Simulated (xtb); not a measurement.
# One shape, several levels: CH3BrClSi (SMILES C[Si](Cl)Br)

Wanted: a comparison of 3 runs (GFN-FF, GFN0-xTB, GFN1-xTB) of CH3BrClSi. 

The results are computed with xtb 6.7.1.

4 further runs of the same task are left out: 4 set aside as unsound or not needed.

## 1. The structure to begin with

The species is CH3BrClSi (7 atoms), meant as a doublet with charge 0. As SMILES, `C[Si](Cl)Br`. The shape was relaxed beforehand at GFN2-xTB.

Bond lengths: C1–Si2 1.902 Å, Si2–Cl3 2.038 Å, Si2–Br4 2.247 Å, C1–H5 1.085 Å, C1–H6 1.085 Å, C1–H7 1.090 Å. Angles: C1–Si2–Cl3 110.8°, C1–Si2–Br4 106.8°, Cl3–Si2–Br4 108.7°, Si2–C1–H5 111.4°, Si2–C1–H6 111.1°, Si2–C1–H7 109.8°, H5–C1–H6 108.2°, H5–C1–H7 108.1°, H6–C1–H7 108.1°.

## 2. Energy and forces at GFN-FF (run 1)

The input, input.xyz:

```xyz
7
start
C     -0.12246000     0.87637000    -0.07899000
Si    -0.31587000    -0.91957000     0.51556000
Cl     1.38060000    -1.56254000     1.44463000
Br    -0.65326000    -2.17670000    -1.31589000
H     -1.00471000     1.21374000    -0.61287000
H      0.04694000     1.54891000     0.75550000
H      0.72986000     0.95188000    -0.75355000
```

Run with:

```console
$ xtb input.xyz --gff --grad --uhf 1 > input.out 2> xtb.err
```

The program printed:

```text
* xtb version 6.7.1
[...]
         ::                     SUMMARY                     ::
         :::::::::::::::::::::::::::::::::::::::::::::::::::::
         :: total energy              -0.687506967174 Eh    ::
         :: gradient norm              0.041187998273 Eh/a0 ::
         ::.................................................::
         :: bond energy               -0.725367986437 Eh    ::
         :: angle energy               0.015061538575 Eh    ::
         :: torsion energy             0.000000407849 Eh    ::
         :: repulsion energy           0.038821022682 Eh    ::
         :: electrostat energy        -0.011748923017 Eh    ::
         :: dispersion energy         -0.004180871302 Eh    ::
         :: HB energy                  0.000000000000 Eh    ::
         :: XB energy                  0.000000000000 Eh    ::
         :: bonded atm energy         -0.000092155525 Eh    ::
         :: external energy            0.000000000000 Eh    ::
         :: add. restraining           0.000000000000 Eh    ::
         :: total charge               0.000000000000 e     ::
[...]
molecular dipole:
                 x           y           z       tot (Debye)
 q only:       -0.446       0.832      -0.098       2.413
           -------------------------------------------------
          | TOTAL ENERGY               -0.687506967174 Eh   |
          | GRADIENT NORM               0.041187998273 Eh/α |
           -------------------------------------------------
########################################################################
[WARNING] Runtime exception occurred
-1- gfnff_setup: Could not read topology file.
########################################################################
[...]
```

Standard error:

```text
normal termination of xtb
```

It took 0.022 s on 1 thread of Intel Xeon Platinum 8488C (Sapphire Rapids), shared host.

## 3. Energy and forces at GFN0-xTB (run 2)

The input, .CHRG:

```
0
```

The input, .UHF:

```
1
```

input.xyz is that of step 2.

Run with:

```console
$ xtb --grad --gfn0 -- input.xyz > xtb.out 2> xtb.err
```

The program printed:

```text
* xtb version 6.7.1
[...]
          :  # basis functions                  40          :
[...]
          :  # electrons                        25          :
[...]
 Zeroth order Hamiltonian       ...        0 min,  0.000 sec ( 12.191%)
[...]
         ::                     SUMMARY                     ::
         :::::::::::::::::::::::::::::::::::::::::::::::::::::
         :: total energy             -13.507400377560 Eh    ::
         :: gradient norm              0.013740556688 Eh/a0 ::
         :: HOMO-LUMO gap              2.345181317660 eV    ::
         ::.................................................::
         :: H0 energy                -13.499342130618 Eh    ::
         :: repulsion energy           0.089808209602 Eh    ::
         :: electrostat energy        -0.095848417202 Eh    ::
         :: -> Gsolv                   0.000000000000 Eh    ::
         ::    -> Gsasa                0.000000000000 Eh    ::
         ::    -> Gshift               0.000000000000 Eh    ::
         :: dispersion energy         -0.002018039342 Eh    ::
         :: short-range corr.          0.000000000000 Eh    ::
         :: add. restraining           0.000000000000 Eh    ::
         :: total charge               0.000000000000 e     ::
         :::::::::::::::::::::::::::::::::::::::::::::::::::::
[...]
        13        1.0000           -0.3250797              -8.8459 (HOMO)
        14                         -0.2388959              -6.5007 (LUMO)
[...]
          | TOTAL ENERGY              -13.507400377560 Eh   |
          | GRADIENT NORM               0.013740556688 Eh/α |
          | HOMO-LUMO GAP               2.345181317660 eV   |
           -------------------------------------------------
[...]
```

Standard error:

```text
normal termination of xtb
```

Wall time 0.03 s (1 thread of Intel Xeon Platinum 8488C (Sapphire Rapids), shared host).

## 4. Energy and gradient at GFN1-xTB (run 3)

.CHRG is that of step 3.

.UHF is that of step 3.

The input, input.xyz:

```xyz
7
CH3BrClSi
C     -0.122460     0.876370    -0.078990
Si    -0.315870    -0.919570     0.515560
Cl     1.380600    -1.562540     1.444630
Br    -0.653260    -2.176700    -1.315890
H     -1.004710     1.213740    -0.612870
H      0.046940     1.548910     0.755500
H      0.729860     0.951880    -0.753550
```

Run with:

```console
$ xtb input.xyz --grad --json --gfn1 --parallel 1 | tee xtb.out
```

The program printed:

```text
* xtb version 6.7.1
[...]
          :  # basis functions                  40          :
[...]
          :  # electrons                        25          :
[...]
          :  Hamiltonian                  GFN1-xTB          :
[...]
          :  net charge                          0          :
          :  unpaired electrons                  1          :
[...]
   *** convergence criteria satisfied after 12 iterations ***
[...]
         ::                     SUMMARY                     ::
         :::::::::::::::::::::::::::::::::::::::::::::::::::::
         :: total energy             -13.769400836650 Eh    ::
         :: gradient norm              0.017294732711 Eh/a0 ::
         :: HOMO-LUMO gap              3.860187893000 eV    ::
         ::.................................................::
         :: SCC energy               -13.855773913165 Eh    ::
         :: -> electrostatic           0.003458127816 Eh    ::
         :: repulsion energy           0.089414029817 Eh    ::
         :: dispersion energy         -0.003040953302 Eh    ::
         :: halogen bond corr.         0.000000000000 Eh    ::
         :: add. restraining           0.000000000000 Eh    ::
         :: total charge              -0.000000000000 e     ::
         :::::::::::::::::::::::::::::::::::::::::::::::::::::
[...]
        13        1.0000           -0.3187885              -8.6747 (HOMO)
        14                         -0.1769292              -4.8145 (LUMO)
[...]
          | TOTAL ENERGY              -13.769400836650 Eh   |
          | GRADIENT NORM               0.017294732711 Eh/α |
          | HOMO-LUMO GAP               3.860187893000 eV   |
           -------------------------------------------------
[...]
```

Standard error:

```text
normal termination of xtb
```

Wall time 0.034 s (1 thread of Intel Xeon Platinum 8488C (Sapphire Rapids), shared host).

## 5. Overview of the runs

```
run     level  energy (Eh)  dipole moment (D)  dispersion energy (kJ/mol)  largest force (eV/Å)  wall time
  1    GFN-FF    -0.687507               2.41                      -10.98                 1.727    0.022 s
  2  GFN0-xTB   -13.507400               2.30                       -5.30                 0.563     0.03 s
  3  GFN1-xTB   -13.769401               2.46                       -7.98                 0.634    0.034 s
```

## 6. Results

| quantity | value |
| --- | --- |
| run 3: total energy | -13.76940 Eh |
| run 3: dipole moment | 2.46 D |
| run 3: HOMO energy (partly filled) | -8.67 eV |
| run 3: LUMO energy | -4.81 eV |
| run 3: dispersion energy | -7.98 kJ/mol |
| run 3: largest force on an atom | 0.634 eV/Å |

**Reading.** The dipole moment (its size) runs from 2.30 D (GFN0-xTB) to 2.46 D (GFN1-xTB). Force-field and semi-empirical energies have zeros of their own, so their totals don't compare. All runs together took 0.086 s, the longest 0.034 s.
